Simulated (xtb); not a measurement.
**C2H11PSi2 (SMILES C[SiH](C)[SiH2]P) at GFN-FF**

Aim: the energy change on altering one bond length of C2H11PSi2 at GFN-FF, from 2 runs. 

The results are computed with xtb 6.7.1.

16 further runs of the same task are left out: 16 set aside as unsound or not needed.

## 1. Starting point

C2H11PSi2: 16 atoms, total charge 0, spin state singlet. SMILES: `C[SiH](C)[SiH2]P`. Geometry: relaxed at GFN2-xTB. This is one conformer, not always the lowest.

Bond lengths: C1–Si2 1.909 Å, Si2–C3 1.904 Å, Si2–Si4 2.338 Å, Si4–P5 2.243 Å, C1–H6 1.087 Å, C1–H7 1.086 Å, C1–H8 1.087 Å, Si2–H9 1.480 Å, C3–H10 1.086 Å, C3–H11 1.085 Å, C3–H12 1.086 Å, Si4–H13 1.470 Å, Si4–H14 1.472 Å, P5–H15 1.382 Å, P5–H16 1.382 Å. Some angles: C1–Si2–C3 108.4°, C1–Si2–Si4 110.6°, C3–Si2–Si4 110.5°, Si2–Si4–P5 114.7°, C1–Si2–H9 107.0°, C3–Si2–H9 107.7°, Si4–Si2–H9 112.4°, Si2–C1–H6 111.2°, Si2–C1–H7 111.7°, Si2–C1–H8 111.3°.

## 2. Energy and forces at GFN-FF

input.xyz reads:

```xyz
16

C     -1.49854     0.13375     1.12743
Si     0.30153     0.38600     0.54533
C      1.45959    -0.50380     1.76661
Si     0.59323    -0.45392    -1.61742
P     -0.72674     0.48061    -3.17131
H     -2.19952     0.64078     0.47010
H     -1.65490     0.52127     2.13026
H     -1.76619    -0.91966     1.13928
H      0.58497     1.83578     0.63049
H      1.33398    -0.12989     2.77838
H      2.50065    -0.36513     1.49276
H      1.26707    -1.57261     1.78624
H      1.95019    -0.25870    -2.14853
H      0.31684    -1.89266    -1.75620
H     -0.56335     1.77536    -2.71668
H     -1.89880     0.32283    -2.45675
```

Launch:

```sh
$ xtb input.xyz --grad --gfnff -c 0 -u 0 | tee out.txt
```

Output, shortened:

```text
* xtb version 6.7.1
[...]
         ::                     SUMMARY                     ::
         :::::::::::::::::::::::::::::::::::::::::::::::::::::
         :: total energy              -1.794942392304 Eh    ::
         :: gradient norm              0.022739098945 Eh/a0 ::
         ::.................................................::
         :: bond energy               -1.869712758513 Eh    ::
         :: angle energy               0.016500287381 Eh    ::
         :: torsion energy             0.000017136418 Eh    ::
         :: repulsion energy           0.071630631748 Eh    ::
         :: electrostat energy        -0.003202498231 Eh    ::
         :: dispersion energy         -0.010041076697 Eh    ::
         :: HB energy                 -0.000000487892 Eh    ::
         :: XB energy                  0.000000000000 Eh    ::
         :: bonded atm energy         -0.000133626517 Eh    ::
         :: external energy            0.000000000000 Eh    ::
         :: add. restraining           0.000000000000 Eh    ::
         :: total charge               0.000000000000 e     ::
[...]
molecular dipole:
                 x           y           z       tot (Debye)
 q only:        0.012      -0.014       0.134       0.345
           -------------------------------------------------
          | TOTAL ENERGY               -1.794942392304 Eh   |
          | GRADIENT NORM               0.022739098945 Eh/α |
           -------------------------------------------------
########################################################################
[WARNING] Runtime exception occurred
-1- gfnff_setup: Could not read topology file.
########################################################################
[...]
```

Standard error:

```text
normal termination of xtb
```

It took 0.013 s on 1 thread of Arm Neoverse V1, shared host.

## 3. The distorted shape, same level

input.xyz reads:

```xyz
16

C     -1.393395     0.057697     1.226028
Si     0.406675     0.309947     0.643928
C      1.564735    -0.579853     1.865208
Si     0.698375    -0.529973    -1.518822
P     -0.621595     0.404557    -3.072712
H     -2.199520     0.640780     0.470100
H     -1.549755     0.445217     2.228858
H     -1.661045    -0.995713     1.237878
H      0.690115     1.759727     0.729088
H      1.439125    -0.205943     2.876978
H      2.605795    -0.441183     1.591358
H      1.372215    -1.648663     1.884838
H      2.055335    -0.334753    -2.049932
H      0.421985    -1.968713    -1.657602
H     -0.458205     1.699307    -2.618082
H     -1.793655     0.246777    -2.358152
```

Launch:

```sh
$ xtb input.xyz -c 0 --grad --gfnff -P 1 > input.out
```

Output, shortened:

```text
* xtb version 6.7.1
[...]
         ::                     SUMMARY                     ::
         :::::::::::::::::::::::::::::::::::::::::::::::::::::
         :: total energy              -1.781873378167 Eh    ::
         :: gradient norm              0.114796442294 Eh/a0 ::
         ::.................................................::
         :: bond energy               -1.851137729996 Eh    ::
         :: angle energy               0.016483466100 Eh    ::
         :: torsion energy             0.000017076652 Eh    ::
         :: repulsion energy           0.066111180254 Eh    ::
         :: electrostat energy        -0.003155123256 Eh    ::
         :: dispersion energy         -0.010059588876 Eh    ::
         :: HB energy                 -0.000000487892 Eh    ::
         :: XB energy                  0.000000000000 Eh    ::
         :: bonded atm energy         -0.000132171153 Eh    ::
         :: external energy            0.000000000000 Eh    ::
         :: add. restraining           0.000000000000 Eh    ::
         :: total charge              -0.000000000000 e     ::
[...]
molecular dipole:
                 x           y           z       tot (Debye)
 q only:        0.024      -0.018       0.132       0.343
           -------------------------------------------------
          | TOTAL ENERGY               -1.781873378167 Eh   |
          | GRADIENT NORM               0.114796442294 Eh/α |
           -------------------------------------------------
########################################################################
[WARNING] Runtime exception occurred
-1- gfnff_setup: Could not read topology file.
########################################################################
[...]
```

Standard error:

```text
normal termination of xtb
```

It took 0.013 s on 1 thread of Arm Neoverse V1, shared host.

## 4. Results

Level: GFN-FF.

| quantity | value |
| --- | --- |
| first shape: steric energy (arbitrary zero) | -1.79494 Eh |
| first shape: dipole moment (from atomic charges) | 0.34 D |
| first shape: dispersion energy | -26.36 kJ/mol |
| first shape: largest force on an atom | 0.566 eV/Å |
| distorted shape: steric energy (arbitrary zero) | -1.78187 Eh |
| distorted shape: dipole moment (from atomic charges) | 0.34 D |
| distorted shape: dispersion energy | -26.41 kJ/mol |
| distorted shape: largest force on an atom | 4.220 eV/Å |
| energy change with the C1–H6 bond stretched from 1.087 to 1.250 Å | 0.356 eV |

With the C1–H6 bond stretched from 1.087 to 1.250 Å the energy rises by 0.36 eV (8.2 kcal/mol). The first shape isn't relaxed at this level, so the change isn't measured from a minimum. The largest force (first shape) is 0.57 eV/Å: the shape isn't a stationary point for this species at this level.
